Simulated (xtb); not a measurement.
**doublet GaH2I+: GFN0-xTB**

We compute energy and gradient of doublet GaH2I+. 

The calculation is run with xtb 6.7.1.

11 further runs of the same task are left out: 11 set aside as unsound or not needed.

### 1 The molecule

The species is GaH2I+ (4 atoms), meant as a doublet with charge +1. SMILES of the parent species: `[H][Ga]([H])[I]`. Geometry: a GFN2-xTB relaxation, a rough one for these elements and not checked as a minimum. That shape belongs to the parent species and isn't relaxed for this state.

Bond lengths: Ga1–I4 2.486 Å, Ga1–H2 1.552 Å, Ga1–H3 1.552 Å. Angles: H2–Ga1–I4 119.1°, H3–Ga1–I4 119.1°, H2–Ga1–H3 121.8°.

### 2 Energy and forces at GFN0-xTB

Input file coord:

```
$coord
      0.236404738191      0.396502335469      0.005196746843  ga
      3.168012464368      0.303395529309      0.021032651767  h
     -1.230079426303      2.936048582570     -0.039570865050  h
     -2.174337776256     -3.635927550086      0.013341466440  i
$end
```

The run is started by

```bash
$ xtb coord --grad --gfn0 -c 1 --uhf 1 > out.txt 2> xtb.err
```

What it wrote:

```text
* xtb version 6.7.1
[...]
[WARNING] Please study the warnings concerning your input carefully
-1- prog_main_parseArguments: The use of '--gfn0' is discouraged, please use '--gfn 0' next time
########################################################################
[...]
          :  # basis functions                  24          :
[...]
          :  # electrons                        11          :
[...]
 Zeroth order Hamiltonian       ...        0 min,  0.000 sec ( 12.782%)
[...]
         ::                     SUMMARY                     ::
         :::::::::::::::::::::::::::::::::::::::::::::::::::::
         :: total energy              -4.144574634526 Eh    ::
         :: gradient norm              0.013165397819 Eh/a0 ::
         :: HOMO-LUMO gap              6.070808621262 eV    ::
         ::.................................................::
         :: H0 energy                 -5.497323891995 Eh    ::
         :: repulsion energy           0.014161203471 Eh    ::
         :: electrostat energy         1.339058317738 Eh    ::
         :: -> Gsolv                   0.000000000000 Eh    ::
         ::    -> Gsasa                0.000000000000 Eh    ::
         ::    -> Gshift               0.000000000000 Eh    ::
         :: dispersion energy         -0.000470263740 Eh    ::
         :: short-range corr.          0.000000000000 Eh    ::
         :: add. restraining           0.000000000000 Eh    ::
         :: total charge               1.000000000000 e     ::
         :::::::::::::::::::::::::::::::::::::::::::::::::::::
[...]
         6        1.2250           -0.4317301             -11.7480 (HOMO)
         7                         -0.2086320              -5.6772 (LUMO)
[...]
     #   Z          covCN         q      C6AA      α(0)
     1  31 ga       2.666     0.868   230.598    33.254
     2   1 h        0.905     0.093     1.849     2.127
     3   1 h        0.905     0.093     1.849     2.127
     4  53 i        0.856    -0.054   374.253    33.417
[...]
     #   Z sym  total        # sym  WBO       # sym  WBO       # sym  WBO
 ---------------------------------------------------------------------------
     1  31 ga   2.423 --     3 h    0.822     2 h    0.822     4 i    0.778
     2   1 h    0.875 --     1 ga   0.822
     3   1 h    0.875 --     1 ga   0.822
     4  53 i    0.860 --     1 ga   0.778
 ---------------------------------------------------------------------------
[...]
          | TOTAL ENERGY               -4.144574634526 Eh   |
          | GRADIENT NORM               0.013165397819 Eh/α |
          | HOMO-LUMO GAP               6.070808621262 eV   |
           -------------------------------------------------
[...]
```

Standard error:

```text
normal termination of xtb
```

Run time: 0.025 s. Hardware: 1 thread of Intel Xeon Platinum 8488C (Sapphire Rapids), shared host.

### 3 Results

Level: GFN0-xTB.

| quantity | value |
| --- | --- |
| total energy | -4.14457 Eh |
| HOMO energy (partly filled) | -11.75 eV |
| LUMO energy | -5.68 eV |
| dispersion energy | -1.23 kJ/mol |
| largest force on an atom | 0.509 eV/Å |
| mean polarisability (D4 model) | 70.9 bohr³ |
